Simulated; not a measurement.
# NaBe2: one candidate structure

Aim: relax NaBe2 from this start, cubic Laves (C15) type (Fd-3m, No. 227), and see where it ends.

Program: an electronic-structure code. Level of theory: DFT PBE, scalar-relativistic, plane waves, PAW. These are calculated values, not measurements.

### 1 The system as given

It takes space group Fd-3m (No. 227, cubic). Conventional cell: a = 6.616 Å, b = 6.616 Å, c = 6.616 Å, α = 90.00°, β = 90.00°, γ = 90.00°. Na (site symmetry -43m) has 12 Be at 2.74 Å and 4 Na at 2.86 Å as nearest neighbours. Be (site symmetry -3m) is surrounded by 6 Be at 2.34 Å.

Coordinates:

```
CELL_PARAMETERS angstrom
0.00000 3.30781 3.30781
3.30781 0.00000 3.30781
3.30781 3.30781 0.00000
ATOMIC_POSITIONS crystal
Na 0.00000 0.00000 0.00000
Na 0.25000 0.25000 0.25000
Be 0.62500 0.62500 0.62500
Be 0.12500 0.62500 0.62500
Be 0.62500 0.62500 0.12500
Be 0.62500 0.12500 0.62500
```

### 2 Probe: one point at the start

input.yaml

```yaml
crystal:
  lattice:
    - [0.0, 3.3078098133, 3.3078098133]
    - [3.3078098133, 0.0, 3.3078098133]
    - [3.3078098133, 3.3078098133, 0.0]
  atoms:
    - { symbol: Na, position: [0.0, 0.0, 0.0] }
    - { symbol: Na, position: [0.25, 0.25, 0.25] }
    - { symbol: Be, position: [0.625, 0.625, 0.625] }
    - { symbol: Be, position: [0.125, 0.625, 0.625] }
    - { symbol: Be, position: [0.625, 0.625, 0.125] }
    - { symbol: Be, position: [0.625, 0.125, 0.625] }
basis:
  ecutwfc: 420
kpoints:
  mp_grid: { grid: [6, 6, 6] }
hamiltonian:
  xc: pbe
scf:
  occupations: { method: gaussian, width: 0.1 }
  lower_state_search: "off"
output:
  forces: true
  stress: true
  eigenvalues: true
```

Launch:

```bash
dft run input.yaml --threads 1 --pin off --max-ram 2560MiB --backend cpu --events-out ev --progress --plain --runs-dir out
```

Output, shortened:

```text
[...]
SCF converged after 6 iterations
Free energy (F): -3340.174992 eV
[...]
E sigma→0 (E₀):  -3340.162955 eV
Entropy (-TS):   -0.024073 eV (-4.012 meV/atom)
Fermi energy:    5.652688 eV
[...]
--- Forces (eV/Å), atoms counted from 1 ---
  atom   1  Na    -0.00000000     0.00000000    -0.00000000
  atom   2  Na    -0.00000000     0.00000000     0.00000000
  atom   3  Be     0.00000000    -0.00000000     0.00000000
  atom   4  Be     0.00000000    -0.00000000    -0.00000000
  atom   5  Be     0.00000000    -0.00000000    -0.00000000
  atom   6  Be     0.00000000    -0.00000000     0.00000000
[...]
--- Stress (GPa, compression-positive) ---
        8.068220       0.000000       0.000000
       -0.000000       8.068220       0.000000
        0.000000       0.000000       8.068220
  P = ⅓ Tr σ = 8.0682 GPa (80.682 kbar)
--- Band table (eV; the first three rows and the last of 16) ---
  k-point 0: bands = ["-45.6487", "-45.6070", "-17.6425", "-17.6425", "-17.6425", "-17.5271", "-17.5271", "-17.5271", "-2.0742", "3.0693", "5.1020", "5.1020", "5.1020", "7.4161", "7.4161", "8.0710", "8.0710", "8.0710", "10.9521"]
[...]
```

Wall time 2.1 s (1 thread of Arm Neoverse V1, shared host); peak memory 0.3 GiB.

Read-out: pressure 8.1 GPa, largest force 0.00 eV/Å, gap on this mesh none (metal). With stress or forces this large, a rough relaxation on a coarse mesh goes ahead of the careful one.

### 3 Coarse relaxation

input.yaml, as its differences from that of step 2:

```diff
@@ -15,3 +15,3 @@
 kpoints:
-  mp_grid: { grid: [6, 6, 6] }
+  mp_grid: { grid: [4, 4, 4] }
 hamiltonian:
@@ -25 +25,6 @@
   eigenvalues: true
+relax:
+  adjacent_minimum: "off"
+  f_tol: 0.04
+  max_steps: 70
+  cell: { stress_tol: 0.4 }
```

Launch:

```bash
dft run input.yaml --threads 1 --pin off --max-ram 2560MiB --backend cpu --events-out ev --progress --plain --runs-dir out
```

Output:

```text
Warning: RAYON_NUM_THREADS=1 ignored (pool sized by the plan → 1); use --threads N
Engine: dft, aarch64-unknown-linux-gnu
Pseudopotentials: kind: paw
Pseudopotential: Na, paw, valence charge 9, recommended cutoff 420 eV (normal), Na.paw
Pseudopotential: Be, paw, valence charge 2, recommended cutoff 420 eV (normal), Be.paw
Functional definition: PBE
  parameter kappa = 0.804
  parameter beta = 0.06672455060314922
  exchange = pbe_x(kappa = kappa, mu = beta*pi^2/3)
  correlation = pbe_c(beta = beta)
Crystal: 6 atoms, lattice volume = 72.386 Å³
Basis set: ecut = 420 eV, 1411 PW (Γ), exchange–correlation on 64×64×64 points (8 copies of the dense FFT grid, shifted against one another)
Bands: 19, of which v1, the nominal top of the filled ones, is band 13 counted from 1 (12 counted from 0)
Symmetry: 48 space group operations
Space group: Fd-3m (ITA 227), of the structure as read, at distance tolerance 4.2e-5 Å
k-points: 8 of 64
Non-local potential: Na, projectors of the file, l = 0: 3, l = 1: 2, l = 2: 1
Non-local potential: Be, projectors of the file, l = 0: 2, l = 1: 2, l = 2: 1
PAW form: soft (Blöchl's): semilocal exchange-correlation on the pseudo side does not see the compensation charge
PAW one-centre angular grid: Na, 110 points (default); XC on 64 Gauss nodes
PAW one-centre angular grid: Be, 110 points (default); XC on 64 Gauss nodes
Initial density: superposition of atomic densities (neutral atoms: chi_scale 0, normalization atom), corrected by the library's trained network
Initial wavefunctions: pseudopotential atomic-orbital guess
Functional: x = pbe(κ = 0.804, μ = 0.2195149727645171), c = pbe(β = 0.06672455060314922)
SCF iter   1: F=—  HF=-3340.399549 eV  |F-HF|=—  |Δ(HF+E_count)|=         —  Δρ=1.91e-3  dr2=2.00e-3  ethr=1.77e-3  ⟨swp⟩=5.8  Hψ=751  notcnv=0
preconditioner: auto → none  [insulator: Δε(μ)=0.157 eV  Ē_g=6.904 eV  σ=0.100 eV  W_gap=0.67  n_scr=14 (ndim 8)  ℏωp=13.8 eV  f_vac=0.000  D(μ)=2.26/eV (n_scr^D=14)  ε∞_Penn≈5.0]
SCF iter   2: F=—  HF=-3340.398158 eV  |F-HF|=—  |Δ(HF+E_count)|=   1.39e-3  Δρ=7.92e-4  dr2=2.83e-4  ethr=7.69e-6  ⟨swp⟩=2.0  Hψ=285  notcnv=0
SCF iter   3: F=—  HF=-3340.398325 eV  |F-HF|=—  |Δ(HF+E_count)|=   1.67e-4  Δρ=3.04e-4  dr2=4.42e-5  ethr=1.09e-6  ⟨swp⟩=1.0  Hψ=142  notcnv=0
SCF iter   4: F=—  HF=-3340.398449 eV  |F-HF|=—  |Δ(HF+E_count)|=   1.24e-4  Δρ=1.31e-5  dr2=6.36e-8  ethr=3.85e-10  ⟨swp⟩=6.0  Hψ=715  notcnv=0
iter 5 did not close the SCF: its close was put off for the readings that it lacked (scf_convergence_deferred on its scf_iter line)
SCF iter   5: F=-3340.398449 eV  HF=-3340.398449 eV  |F-HF|=5.29e-9  |Δ(HF+E_count)|=   9.42e-8  Δρ=3.42e-6  dr2=3.76e-9  ethr=2.45e-10  ⟨swp⟩=2.1  Hψ=189  notcnv=0
SCF iter   6: F=-3340.398449 eV  HF=-3340.398449 eV  |F-HF|=9.09e-13  |Δ(HF+E_count)|=   5.65e-9  Δρ=1.15e-7  dr2=9.80e-12  ethr=1.45e-11  ⟨swp⟩=1.9  Hψ=426  notcnv=0
SCF 1 converged in 6 iterations: F = -3340.398449 eV  dr2 = 9.80e-12
relax step   1: F+E_penalty+E_count = -3340.39844867 eV  Δ(F+E_penalty+E_count) = +0.000e0 eV  max|allowed force component| = 3.084e-18 eV/Å  Δτ_max = 0.0000 Å  P = +7.933 GPa  Ω = 72.386 Å³  (6 SCF iters, dr2 threshold 1.00e-7 eV, accepted)
Crystal: 6 atoms, lattice volume = 80.213 Å³
Basis set: ecut = 420 eV, 1471 PW (Γ), exchange–correlation on 64×64×64 points (8 copies of the dense FFT grid, shifted against one another)
Initial density: handed on by an earlier stage of this run
Initial wavefunctions: those handed on with the density
iter 1 solved again at ethr=2.03e-4 eV; its pass at ethr=3.10e-3 eV (dr2=5.28e-2 eV) is discarded
SCF iter   1: F=—  HF=-3340.625344 eV  |F-HF|=—  |Δ(HF+E_count)|=         —  Δρ=4.54e-3  dr2=5.26e-2  ethr=2.03e-4  ⟨swp⟩=1.1  Hψ=872  notcnv=0
preconditioner: auto → none  [insulator: Δε(μ)=0.184 eV  Ē_g=6.476 eV  σ=0.100 eV  W_gap=0.68  n_scr=14 (ndim 8)  ℏωp=13.1 eV  f_vac=0.000  D(μ)=1.97/eV (n_scr^D=14)  ε∞_Penn≈5.1]
SCF iter   2: F=—  HF=-3340.601968 eV  |F-HF|=—  |Δ(HF+E_count)|=   2.34e-2  Δρ=1.14e-3  dr2=1.67e-3  ethr=2.02e-4  ⟨swp⟩=2.0  Hψ=238  notcnv=0
SCF iter   3: F=—  HF=-3340.600941 eV  |F-HF|=—  |Δ(HF+E_count)|=   1.03e-3  Δρ=2.68e-4  dr2=4.34e-5  ethr=6.43e-6  ⟨swp⟩=2.0  Hψ=191  notcnv=0
SCF iter   4: F=—  HF=-3340.600960 eV  |F-HF|=—  |Δ(HF+E_count)|=   1.95e-5  Δρ=6.73e-5  dr2=2.03e-6  ethr=1.67e-7  ⟨swp⟩=2.5  Hψ=239  notcnv=0
SCF iter   5: F=-3340.600959 eV  HF=-3340.600959 eV  |F-HF|=1.14e-8  |Δ(HF+E_count)|=   1.55e-6  Δρ=6.70e-6  dr2=1.60e-8  ethr=2.31e-9  ⟨swp⟩=5.2  Hψ=626  notcnv=0
SCF 2 converged in 5 iterations: F = -3340.600959 eV  dr2 = 1.60e-8
relax step   2: F+E_penalty+E_count = -3340.60095855 eV  Δ(F+E_penalty+E_count) = -2.025e-1 eV  max|allowed force component| = 6.746e-18 eV/Å  Δτ_max = 0.0000 Å  P = +0.935 GPa  Ω = 80.213 Å³  energy of the carried Pulay correction = -1.165e-3 eV  (5 SCF iters, dr2 threshold 6.00e-7 eV, accepted)
Crystal: 6 atoms, lattice volume = 81.388 Å³
Basis set: ecut = 420 eV, 1639 PW (Γ), exchange–correlation on 64×64×64 points (8 copies of the dense FFT grid, shifted against one another)
iter 1 solved again at ethr=3.17e-6 eV; its pass at ethr=3.10e-3 eV (dr2=8.24e-4 eV) is discarded
SCF iter   1: F=—  HF=-3340.604996 eV  |F-HF|=—  |Δ(HF+E_count)|=         —  Δρ=5.63e-4  dr2=8.10e-4  ethr=3.17e-6  ⟨swp⟩=1.6  Hψ=767  notcnv=0
preconditioner: auto → none  [insulator: Δε(μ)=0.180 eV  Ē_g=6.428 eV  σ=0.100 eV  W_gap=0.61  n_scr=14 (ndim 8)  ℏωp=13.0 eV  f_vac=0.000  D(μ)=1.77/eV (n_scr^D=14)  ε∞_Penn≈5.1]
SCF iter   2: F=—  HF=-3340.604633 eV  |F-HF|=—  |Δ(HF+E_count)|=   3.62e-4  Δρ=1.39e-4  dr2=2.51e-5  ethr=3.12e-6  ⟨swp⟩=2.0  Hψ=191  notcnv=0
SCF iter   3: F=—  HF=-3340.604668 eV  |F-HF|=—  |Δ(HF+E_count)|=   3.45e-5  Δρ=3.26e-5  dr2=6.09e-7  ethr=9.64e-8  ⟨swp⟩=2.0  Hψ=191  notcnv=0
SCF iter   4: F=-3340.604667 eV  HF=-3340.604667 eV  |F-HF|=2.92e-8  |Δ(HF+E_count)|=   6.91e-7  Δρ=8.34e-6  dr2=2.93e-8  ethr=2.31e-9  ⟨swp⟩=5.0  Hψ=629  notcnv=0
SCF 3 converged in 4 iterations: F = -3340.604667 eV  dr2 = 2.93e-8
relax step   3: F+E_penalty+E_count = -3340.60466697 eV  Δ(F+E_penalty+E_count) = -3.708e-3 eV  max|allowed force component| = 2.429e-17 eV/Å  Δτ_max = 0.0000 Å  P = +0.131 GPa  Ω = 81.388 Å³  energy of the carried Pulay correction = -1.329e-3 eV  (4 SCF iters, dr2 threshold 6.00e-7 eV, accepted)
Basis set: ecut = 420 eV, 1639 PW (Γ), exchange–correlation on 72×72×72 points (8 copies of the dense FFT grid, shifted against one another)
Initial wavefunctions: pseudopotential atomic-orbital guess (no wavefunctions were taken with the density)
iter 1 solved again at ethr=2.62e-8 eV; its pass at ethr=3.10e-3 eV (dr2=6.80e-6 eV) is discarded
SCF iter   1: F=—  HF=-3340.605080 eV  |F-HF|=—  |Δ(HF+E_count)|=         —  Δρ=5.07e-4  dr2=6.07e-6  ethr=2.62e-8  ⟨swp⟩=3.0  Hψ=1186  notcnv=0
preconditioner: auto → none  [insulator: Δε(μ)=0.180 eV  Ē_g=6.430 eV  σ=0.100 eV  W_gap=0.60  n_scr=14 (ndim 8)  ℏωp=13.0 eV  f_vac=0.000  D(μ)=1.75/eV (n_scr^D=14)  ε∞_Penn≈5.1]
SCF iter   2: F=—  HF=-3340.606024 eV  |F-HF|=—  |Δ(HF+E_count)|=   9.44e-4  Δρ=2.53e-4  dr2=1.36e-6  ethr=2.33e-8  ⟨swp⟩=3.0  Hψ=264  notcnv=0
SCF iter   3: F=—  HF=-3340.606300 eV  |F-HF|=—  |Δ(HF+E_count)|=   2.76e-4  Δρ=7.91e-5  dr2=1.57e-7  ethr=5.23e-9  ⟨swp⟩=2.0  Hψ=241  notcnv=0
SCF iter   4: F=-3340.606329 eV  HF=-3340.606329 eV  |F-HF|=4.22e-9  |Δ(HF+E_count)|=   2.99e-5  Δρ=2.18e-6  dr2=1.57e-9  ethr=1.48e-11  ⟨swp⟩=3.0  Hψ=637  notcnv=0
SCF 4 converged in 4 iterations: F = -3340.606329 eV  dr2 = 1.57e-9
relax step   4: F+E_penalty+E_count = -3340.60632941 eV  Δ(F+E_penalty+E_count) = -1.662e-3 eV  max|allowed force component| = 1.658e-17 eV/Å  Δτ_max = 0.0000 Å  P = +0.149 GPa  Ω = 81.388 Å³  stress off target by 1.49e-1 GPa  SCF on the basis re-selected at this cell (its energy is not comparable with the rows above)  (4 SCF iters)
basis re-selected at this cell: Δ(F+E_penalty+E_count) = -1.662e-3 eV, ΔP = +0.019 GPa vs the last step (what re-selecting the basis moved, of the pressure what is left beyond the Pulay correction that the steps carried, after the strain that the cell walked since its last selection, with what the two solves' SCF thresholds leave and, on support functions, any second-order correction that the steps lacked; it is no measure of the basis error at this ecutwfc). The dense FFT grid was sized anew with the basis: this SCF ran on 36×36×36 points, the steps before it on 32×32×32, so part of this shift can come from that change (see relax.cell in the input reference). This SCF's stress stands 1.49e-1 GPa from its target on what of the cell is left free (relax.cell.stress_tol is 4.00e-1 GPa) and its largest allowed force component is 1.66e-17 eV/Å (relax.f_tol is 4.00e-2 eV/Å): within both
SCF converged after 4 iterations
Free energy (F): -3340.606329 eV
Harris-Foulkes:  -3340.606329 eV  (|F-HF|=4.22e-9)
Internal energy: -3340.597577 eV  (E = F + TS)
E sigma→0 (E₀):  -3340.601953 eV
Entropy (-TS):   -0.008753 eV (-1.459 meV/atom)
Fermi energy:    4.634666 eV
--- Per-component energies (eV) ---
  E_band       = -390.233712
  E_kinetic    = 312.358724
  E_local      = -2741.609399  (includes V_loc(G=0)·N_el)
  E_nonlocal   = 250.413984
  E_hartree    = 1024.550146
  E_xc         = -151.714796
  E_vxc        = -176.534557  (∫ρ·V_xc dr)
  E_paw        = -763.879461  (= ΣΔE_a)
  E_vpaw       = -83.960948  (= ΣTr[D̂ρ^β])
  E_aug_tail   = -0.000067  (compensation charges beyond the density's cutoff)
  E_ewald      = -1270.716709
  E_smearing   = -0.008753  (= −TS)
  E_closure    = -0.000000  (closes the sum)
  Σ components = -3340.606329   (vs F -3340.606329, Δ=0.00e0)
--- Forces (eV/Å), atoms counted from 1 ---
  atom   1  Na    -0.00000000     0.00000000     0.00000000
  atom   2  Na     0.00000000    -0.00000000    -0.00000000
  atom   3  Be     0.00000000    -0.00000000     0.00000000
  atom   4  Be     0.00000000    -0.00000000     0.00000000
  atom   5  Be     0.00000000     0.00000000     0.00000000
  atom   6  Be     0.00000000    -0.00000000    -0.00000000
  max |Σ_I F_I| component: 1.16e-17 eV/Å
--- Stress (GPa, compression-positive) ---
        0.149442      -0.000000      -0.000000
       -0.000000       0.149442      -0.000000
       -0.000000      -0.000000       0.149442
  P = ⅓ Tr σ = 0.1494 GPa (1.494 kbar)
--- Band table (eV; the first three rows and the last of 8) ---
  k-point 0: bands = ["-46.5958", "-46.5697", "-18.5716", "-18.5716", "-18.5716", "-18.4879", "-18.4879", "-18.4879", "-2.5626", "2.3861", "4.2821", "4.2821", "4.2821", "6.4573", "6.4573", "6.7653", "6.7653", "6.7653", "9.4758"]
  k-point 1: bands = ["-46.5931", "-46.5724", "-18.5785", "-18.5785", "-18.5754", "-18.4875", "-18.4814", "-18.4814", "-2.0837", "1.4944", "3.1472", "4.2847", "4.2847", "5.5994", "5.5994", "7.7513", "7.7513", "8.3983", "10.5940"]
  k-point 2: bands = ["-46.5893", "-46.5762", "-18.5847", "-18.5847", "-18.5794", "-18.4870", "-18.4758", "-18.4758", "-1.0728", "-0.0991", "2.8544", "4.5445", "4.5445", "4.7932", "4.7932", "9.1190", "9.1190", "9.1902", "10.6929"]
  k-point 7: bands = ["-46.5827", "-46.5827", "-18.5986", "-18.5986", "-18.5321", "-18.5321", "-18.4645", "-18.4645", "-0.1073", "-0.1073", "1.8149", "1.8149", "5.3313", "5.3313", "6.8655", "6.8655", "10.0645", "10.0645", "12.3707"]
--- Relaxed structure (3 steps of the walk, 3 accepted, 1 SCFs on fresh bases) ---
  F+E_penalty+E_count = -3340.60632941 eV   max|allowed force component| = 1.658e-17 eV/Å   (the final SCF, on the basis selected at the relaxed cell)
  cell:  # Å, volume = 81.3881 Å³
    - [6.623983642764267e-34, 3.439618475899836, 3.439618475899836]
    - [3.439618475899836, -2.038148813158236e-34, 3.439618475899836]
    - [3.439618475899836, 3.439618475899836, -1.2738430082238973e-34]
  atoms:
    - { symbol: Na, position: [-3.1494375148126556e-33, 2.094867008617173e-33, 1.7916421550059587e-33] }
    - { symbol: Na, position: [0.24999999999999997, 0.24999999999999997, 0.24999999999999997] }
    - { symbol: Be, position: [0.625, 0.625, 0.625] }
    - { symbol: Be, position: [0.12499999999999989, 0.625, 0.625] }
    - { symbol: Be, position: [0.625, 0.625, 0.12499999999999989] }
    - { symbol: Be, position: [0.625, 0.12499999999999989, 0.625] }
```

It took 4.1 s on 1 thread of Arm Neoverse V1, shared host; peak memory 0.31 GiB.

Step by step:

```
step  energy from step 1 (eV/cell)  largest force component (eV/Å)  pressure (GPa)  volume (Å³)
   1                        0.0000                          0.0000            7.93        72.39
   2                       -0.2025                          0.0000            0.93        80.21
   3                       -0.2062                          0.0000            0.13        81.39
   4                       -0.2079                          0.0000            0.15        81.39
```

Step 1 is the start. Step 4 repeats the geometry before it on a plane-wave basis chosen anew for that cell, so its energy need not be comparable with the rows above.

Lengths and angles in the start's conventional setting:

|  | before | after | change |
| --- | --- | --- | --- |
| a (Å) | 6.616 | 6.879 | +4.0 % |
| b (Å) | 6.616 | 6.879 | +4.0 % |
| c (Å) | 6.616 | 6.879 | +4.0 % |
| volume (Å³/atom) | 12.06 | 13.56 | +12.4 % |
| shortest distance (Å) | 2.339 | 2.432 | +4.0 % |
| space group (0.01 Å) | Fd-3m | Fd-3m | same |

Forces and stress were held to the start's 48 operations: a distortion of lower symmetry was not tested.

### 4 The relaxation

input.yaml

```yaml
crystal:
  lattice:
    - [0.0, 3.4396184759, 3.4396184759]
    - [3.4396184759, 0.0, 3.4396184759]
    - [3.4396184759, 3.4396184759, 0.0]
  atoms:
    - { symbol: Na, position: [0.5, 0.5, 0.5] }
    - { symbol: Na, position: [0.75, 0.75, 0.75] }
    - { symbol: Be, position: [0.125, 0.125, 0.125] }
    - { symbol: Be, position: [0.625, 0.125, 0.125] }
    - { symbol: Be, position: [0.125, 0.125, 0.625] }
    - { symbol: Be, position: [0.125, 0.625, 0.125] }
basis:
  ecutwfc: 420
kpoints:
  mp_grid: { grid: [10, 10, 10] }
hamiltonian:
  xc: pbe
scf:
  occupations: { method: gaussian, width: 0.1 }
output:
  forces: true
  stress: true
  eigenvalues: true
relax:
  adjacent_minimum: "off"
  f_tol: 0.01
  max_steps: 80
  cell: { stress_tol: 0.05 }
```

Launch:

```bash
dft run input.yaml --threads 1 --pin off --max-ram 2560MiB --backend cpu --events-out ev --progress --plain --runs-dir out
```

Output, shortened:

```text
Warning: RAYON_NUM_THREADS=1 ignored (pool sized by the plan → 1); use --threads N
[...]
Pseudopotentials: kind: paw
Pseudopotential: Na, paw, valence charge 9, recommended cutoff 420 eV (normal), Na.paw
Pseudopotential: Be, paw, valence charge 2, recommended cutoff 420 eV (normal), Be.paw
Functional definition: PBE
[...]
Crystal: 6 atoms, lattice volume = 81.388 Å³
Basis set: ecut = 420 eV, 1639 PW (Γ), exchange–correlation on 72×72×72 points (8 copies of the dense FFT grid, shifted against one another)
Bands: 19, of which v1, the nominal top of the filled ones, is band 13 counted from 1 (12 counted from 0)
Symmetry: 48 space group operations
Space group: Fd-3m (ITA 227), of the structure as read, at distance tolerance 4.3e-5 Å
k-points: 47 of 1000
[...]
SCF iter   1: F=—  HF=-3340.447646 eV  |F-HF|=—  |Δ(HF+E_count)|=         —  Δρ=1.98e-3  dr2=3.31e-3  ethr=1.77e-3  ⟨swp⟩=5.5  Hψ=4362  notcnv=0  defer=5
[...]
--- Relaxed structure (2 steps of the walk, 2 accepted, 1 SCFs on fresh bases) ---
  F+E_penalty+E_count = -3340.44552015 eV   max|allowed force component| = 8.866e-18 eV/Å   (the final SCF, on the basis selected at the relaxed cell)
  cell:  # Å, volume = 81.5080 Å³
    - [-1.9107645123358472e-35, 3.4413073988385388, 3.4413073988385388]
    - [3.4413073988385388, 1.4649194594574825e-34, 3.4413073988385388]
    - [3.4413073988385388, 3.4413073988385388, 6.369215041119488e-35]
  atoms:
    - { symbol: Na, position: [0.49999999999999994, 0.49999999999999994, 0.49999999999999994] }
    - { symbol: Na, position: [0.7499999999999999, 0.7499999999999999, 0.7499999999999999] }
    - { symbol: Be, position: [0.12499999999999999, 0.12499999999999999, 0.12499999999999999] }
    - { symbol: Be, position: [0.6249999999999999, 0.125, 0.125] }
    - { symbol: Be, position: [0.12499999999999999, 0.12499999999999999, 0.6249999999999999] }
    - { symbol: Be, position: [0.125, 0.6249999999999999, 0.125] }
```

Run time: 14 s. Hardware: 1 thread of Arm Neoverse V1, shared host; peak memory 0.37 GiB.

Step by step:

```csv
step,E - E(step 1) (eV/cell),largest force component (eV/Å),pressure (GPa),volume (Å³)
1,0.0000,0.0000,0.07,81.39
2,0.0000,0.0000,-0.01,81.51
3,0.0000,0.0000,-0.01,81.51
```

Step 1 is the start. Step 3 repeats the geometry before it on a plane-wave basis chosen anew for that cell, so its energy need not be comparable with the rows above.

Lengths and angles in the start's conventional setting:

|  | before | after | change |
| --- | --- | --- | --- |
| a (Å) | 6.879 | 6.883 | 0.0 % |
| b (Å) | 6.879 | 6.883 | 0.0 % |
| c (Å) | 6.879 | 6.883 | 0.0 % |
| volume (Å³/atom) | 13.56 | 13.58 | +0.1 % |
| shortest distance (Å) | 2.432 | 2.433 | 0.0 % |
| space group (0.01 Å) | Fd-3m | Fd-3m | same |

Forces and stress were held to the start's 48 operations: a distortion of lower symmetry was not tested.

(Part 1 of 2 ends here.)
